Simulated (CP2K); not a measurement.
# AM1 run of CH2BClNP (SMILES N#CB(P)Cl), part 2 of 2

CP2K 2026.2.

**3. The triplet at the same level**

cp2k_ase.py

```python
import numpy as np
from ase import Atoms
from ase.calculators.cp2k import CP2K

atoms = Atoms(['N', 'C', 'B', 'P', 'Cl', 'H', 'H'],
              positions=[(0.613410, -1.939970, 1.758370),
                         (0.463390, -1.289950, 0.823520),
                         (0.235020, -0.391230, -0.383440),
                         (0.064470, 1.477150, -0.137750),
                         (0.312230, -1.067140, -1.949350),
                         (-0.769200, 1.481260, 0.964540),
                         (-0.919310, 1.729900, -1.075880)])
atoms.set_cell([11.5, 13.7, 13.7])
atoms.center()
cp2k_input = """
&FORCE_EVAL
   METHOD QS
   &DFT
      MULTIPLICITY 3
      SPIN_POLARIZED T
      # Quickstep
      &QS
         METHOD AM1
         EPS_DEFAULT 1.0E-10
         &SE
            &COULOMB
               CUTOFF [angstrom] 50
               RC_RANGE [angstrom] 0
            &END COULOMB
            &EXCHANGE
               CUTOFF [angstrom] 50
               RC_RANGE [angstrom] 0
            &END EXCHANGE
         &END SE
      &END QS
      &POISSON
         PERIODIC NONE
         POISSON_SOLVER ANALYTIC
      &END POISSON
      # self-consistent field
      &SCF
         SCF_GUESS ATOMIC
         EPS_SCF 1.0E-07
         MAX_SCF 50
         &OT
            MINIMIZER DIIS
            PRECONDITIONER FULL_ALL
         &END OT
         &OUTER_SCF
            EPS_SCF 1.0E-07
            MAX_SCF 8
         &END OUTER_SCF
      &END SCF
      # extra output
      &PRINT
         &MOMENTS
            PERIODIC F
            REFERENCE COM
            MAX_MOMENT 1
         &END MOMENTS
         &MO_CUBES
            NLUMO 1
            NHOMO -1
            WRITE_CUBE F
         &END MO_CUBES
         &HIRSHFELD OFF
         &END HIRSHFELD
      &END PRINT
   &END DFT
   # structure
   &SUBSYS
   &END SUBSYS
&END FORCE_EVAL
"""
cp2k = CP2K(command="cp2k.psmp -s", label="mol", inp=cp2k_input, basis_set=None, basis_set_file=None, potential_file=None, pseudo_potential=None, xc=None, cutoff=None, max_scf=None, charge=None, uks=False,
            force_eval_method=None, print_level="LOW", poisson_solver=None, stress_tensor=False)
atoms.calc = cp2k
print("E / eV:", round(atoms.get_potential_energy(), 6))
forces = atoms.get_forces()
print(np.array2string(forces, precision=5, suppress_small=True))
print("largest force / (eV/A): %.4f" % np.linalg.norm(forces, axis=1).max())
```

On the command line:

```bash
$ OMP_NUM_THREADS=1 python cp2k_ase.py
```

Standard output:

```text
E / eV: -929.507274
[[ 0.3114  -1.42758  1.86656]
 [-0.26874  1.84622 -1.40103]
 [ 0.49148 -1.3936  -0.79265]
 [-1.64109  0.28183  0.65401]
 [ 0.02225 -0.20519 -0.33703]
 [ 0.51595  0.46629 -0.20537]
 [ 0.56876  0.43204  0.21551]]
largest force / (eV/A): 2.3704
```

mol.out:

```text
CP2K| version string:                                       CP2K version 2026.2
 CP2K| Input file name                                                   mol.inp

 GLOBAL| Basis set file name                                           BASIS_SET
 GLOBAL| Potential file name                                           POTENTIAL
 GLOBAL| Coordinate file name                                      __STD_INPUT__
 GLOBAL| Method name                                                        CP2K
 GLOBAL| Project name                                                        mol
 GLOBAL| Run type                                                   ENERGY_FORCE
 GLOBAL| FFT library                                                       FFTW3
 GLOBAL| Diagonalization library                                       ScaLAPACK
 GLOBAL| Global print level                                                  LOW
 GLOBAL| Total number of message passing processes                             1
 GLOBAL| Number of threads for this process                                    1
 GLOBAL| CPU model name                                 Intel(R) Xeon(R) 6975P-C

 GENERATE|  Preliminary Number of Bonds generated:                             0
 GENERATE|  Achieved consistency in connectivity generation.

 *** WARNING in qs_kind_types.F:2264 :: Information provided in the input ***
 *** file regarding BASIS for KIND <N> will be ignored!                   ***

 *** WARNING in qs_kind_types.F:2264 :: Information provided in the input ***
 *** file regarding BASIS for KIND <C> will be ignored!                   ***

 *** WARNING in qs_kind_types.F:2264 :: Information provided in the input ***
 *** file regarding BASIS for KIND <B> will be ignored!                   ***

 *** WARNING in qs_kind_types.F:2264 :: Information provided in the input ***
 *** file regarding BASIS for KIND <P> will be ignored!                   ***

 *** WARNING in qs_kind_types.F:2264 :: Information provided in the input ***
 *** file regarding BASIS for KIND <Cl> will be ignored!                  ***

 *** WARNING in qs_kind_types.F:2264 :: Information provided in the input ***
 *** file regarding BASIS for KIND <H> will be ignored!                   ***

                                   2008 - 2015

 SEMIEMPIRICAL|                             Coulomb Integral cutoff/taper values
 SEMIEMPIRICAL| Cutoff [a.u.]                                             94.486
 SEMIEMPIRICAL| Taper  [a.u.]                                             94.486
 SEMIEMPIRICAL| Range  [a.u.]                                              0.000

 SEMIEMPIRICAL|                            Exchange Integral cutoff/taper values
 SEMIEMPIRICAL| Cutoff [a.u.]                                             94.486
 SEMIEMPIRICAL| Taper  [a.u.]                                             94.486
 SEMIEMPIRICAL| Range  [a.u.]                                              0.000

 TOTAL NUMBERS AND MAXIMUM NUMBERS

  Total number of            - Atomic kinds:                                   6
                             - Atoms:                                          7
                             - Shell sets:                                    12
                             - Shells:                                        12
                             - Primitive Cartesian functions:                 72
                             - Cartesian basis functions:                     22
                             - Spherical basis functions:                     22

  Maximum angular momentum of the orbital basis functions:                     1

[... 50 lines left out ...]
  Step     Update method      Time    Convergence         Total energy    Change
[... 14 lines left out ...]
  Total energy [eV]:                                         -927.50623473865721
[... 2 lines left out ...]
  Heat of formation [kcal/mol]:                               140.91596146303786
[... 1 line left out ...]
  outer SCF iter =    1 RMS gradient =   0.29E-02 energy =        -34.0852284334
[... 12 lines left out ...]
  Step     Update method      Time    Convergence         Total energy    Change
[... 14 lines left out ...]
  Total energy [eV]:                                         -927.54950304369868
[... 2 lines left out ...]
  Heat of formation [kcal/mol]:                               139.91817056596835
[... 1 line left out ...]
  outer SCF iter =    2 RMS gradient =   0.15E-02 energy =        -34.0868185144
[... 12 lines left out ...]
  Step     Update method      Time    Convergence         Total energy    Change
  ------------------------------------------------------------------------------
     1 OT DIIS     0.15E+00    0.0     0.00159388       -34.0870252286 -2.07E-04
     2 OT SD       0.15E+00    0.0     0.00165230       -34.0872471672 -2.22E-04
     3 OT SD       0.15E+00    0.0     0.00171488       -34.0874858177 -2.39E-04
[... 6 lines of this table left out ...]
    10 OT SD       0.15E+00    0.0     0.00229223       -34.0898115577 -4.22E-04
 Singular DIIS matrix
    11 OT SD       0.15E+00    0.0     0.00239784       -34.0902727286 -4.61E-04
    12 OT SD       0.15E+00    0.0     0.00250986       -34.0907775378 -5.05E-04
    13 OT SD       0.15E+00    0.0     0.00262834       -34.0913307537 -5.53E-04
[... 36 lines of this table left out ...]
    50 OT SD       0.15E+00    0.0     0.00661813       -34.1419670457 -8.98E-03

  Leaving inner SCF loop after reaching    50 steps.

  Core-core repulsion energy [eV]:                           1440.55292112759093
  Core Hamiltonian energy [eV]:                             -1471.35957320307148
  Two-electron integral energy [eV]:                        -1796.48703764691800
  Electronic energy [eV]:                                   -2369.60309202653070

  Total energy [eV]:                                         -929.05017089893954

  Atomic reference energy [eV]:                               933.61692869638568
  Heat of formation [kcal/mol]:                               105.31194496854924

  outer SCF iter =    3 RMS gradient =   0.66E-02 energy =        -34.1419670457

  ----------------------------------- OT ---------------------------------------
  Minimizer      : DIIS                : direct inversion
                                         in the iterative subspace
                                         using   7 DIIS vectors
                                         safer DIIS on
  Preconditioner : FULL_ALL            : diagonalization, state selective
  Precond_solver : DEFAULT
  stepsize       :    0.15000000                  energy_gap     :    0.08000000
  eps_taylor     :   0.10000E-15                  max_taylor     :             4
  ----------------------------------- OT ---------------------------------------

  Step     Update method      Time    Convergence         Total energy    Change
  ------------------------------------------------------------------------------
     1 OT DIIS     0.15E+00    0.0     0.00509848       -34.1454904258 -3.52E-03
     2 OT DIIS     0.15E+00    0.0     0.00462920       -34.1476181358 -2.13E-03
     3 OT DIIS     0.15E+00    0.0     0.00201485       -34.1557330658 -8.11E-03
[... 28 lines of this table left out ...]
    32 OT DIIS     0.15E+00    0.0     0.00000009       -34.1587652776  5.75E-09

  *** SCF run converged in    32 steps ***

  Core-core repulsion energy [eV]:                           1440.55292112759093
  Core Hamiltonian energy [eV]:                             -1472.63719689966138
  Two-electron integral energy [eV]:                        -1794.84599652436236
  Electronic energy [eV]:                                   -2370.06019516184278

  Total energy [eV]:                                         -929.50727403425151

  Atomic reference energy [eV]:                               933.61692869638568
  Heat of formation [kcal/mol]:                                94.77089541741215

  outer SCF iter =    4 RMS gradient =   0.86E-07 energy =        -34.1587652776
  outer SCF loop converged in   4 iterations or  182 steps

 SE_DIPOLE| Dipole type                                             non-periodic
 SE_DIPOLE| Moment [a.u.]           0.65266015      -1.59702419       0.25318378
 SE_DIPOLE| Moment [Debye]          1.65889646      -4.05923023       0.64352891
 SE_DIPOLE| Derivative [a.u.]       0.00000000       0.00000000       0.00000000

 *** WARNING in qs_scf_post_se.F:140 :: Printing of MO cube files not ***
 *** implemented for Semi-Empirical method.                           ***

 ENERGY| Total FORCE_EVAL ( QS ) energy [hartree]            -34.158765275698826

 -------------------------------------------------------------------------------
 -                                                                             -
 -                                T I M I N G                                  -
 -                                                                             -
 -------------------------------------------------------------------------------
 SUBROUTINE                       CALLS  ASD         SELF TIME        TOTAL TIME
                                MAXIMUM       AVERAGE  MAXIMUM  AVERAGE  MAXIMUM
 CP2K                                 1  1.0    0.082    0.082    2.913    2.913
 qs_forces                            1  2.0    0.000    0.000    2.819    2.819
 qs_energies                          1  3.0    0.000    0.000    2.815    2.815
 scf_env_do_scf                       1  4.0    0.000    0.000    2.810    2.810
 scf_env_do_scf_inner_loop          182  5.0    0.014    0.014    2.772    2.772
 qs_scf_new_mos                     182  6.0    0.002    0.002    2.553    2.553
 qs_scf_loop_do_ot                  182  7.0    0.001    0.001    2.551    2.551
 ot_scf_mini                        182  8.0    0.003    0.003    2.451    2.451
 dbcsr_multiply_generic            8382 11.3    0.132    0.132    2.177    2.177
 ot_mini                            182  9.0    0.002    0.002    1.679    1.679
 qs_ot_get_derivative               364 10.0    0.002    0.002    1.338    1.338
 make_m2s                         16764 12.3    0.070    0.070    1.086    1.086
 qs_ot_get_derivative_diag          265 11.0    0.004    0.004    0.716    0.716
 make_images                      16764 13.3    0.152    0.152    0.673    0.673
 qs_ot_get_p                        372  9.0    0.002    0.002    0.576    0.576
 -------------------------------------------------------------------------------

 -------------------------------------------------------------------------------
```

Wall time 4.5 s (1 thread of Intel Xeon 6975P-C (Granite Rapids), shared host); peak memory 0.18 GiB.

**4. Outcome**

The summary covers parts 1 to 2.

At AM1:

| quantity | value |
| --- | --- |
| singlet: total energy | -34.27667 Eh |
| singlet: dipole moment | 2.80 D |
| singlet: HOMO energy | -10.66 eV |
| singlet: heat of formation | 20.8 kcal/mol |
| triplet: total energy | -34.15877 Eh |
| triplet: dipole moment | 4.43 D |
| triplet: heat of formation | 94.8 kcal/mol |
| vertical energy of the triplet above the singlet | 3.208 eV |

**Reading.** At this shape the triplet lies 3.21 eV (74 kcal/mol) above the singlet.
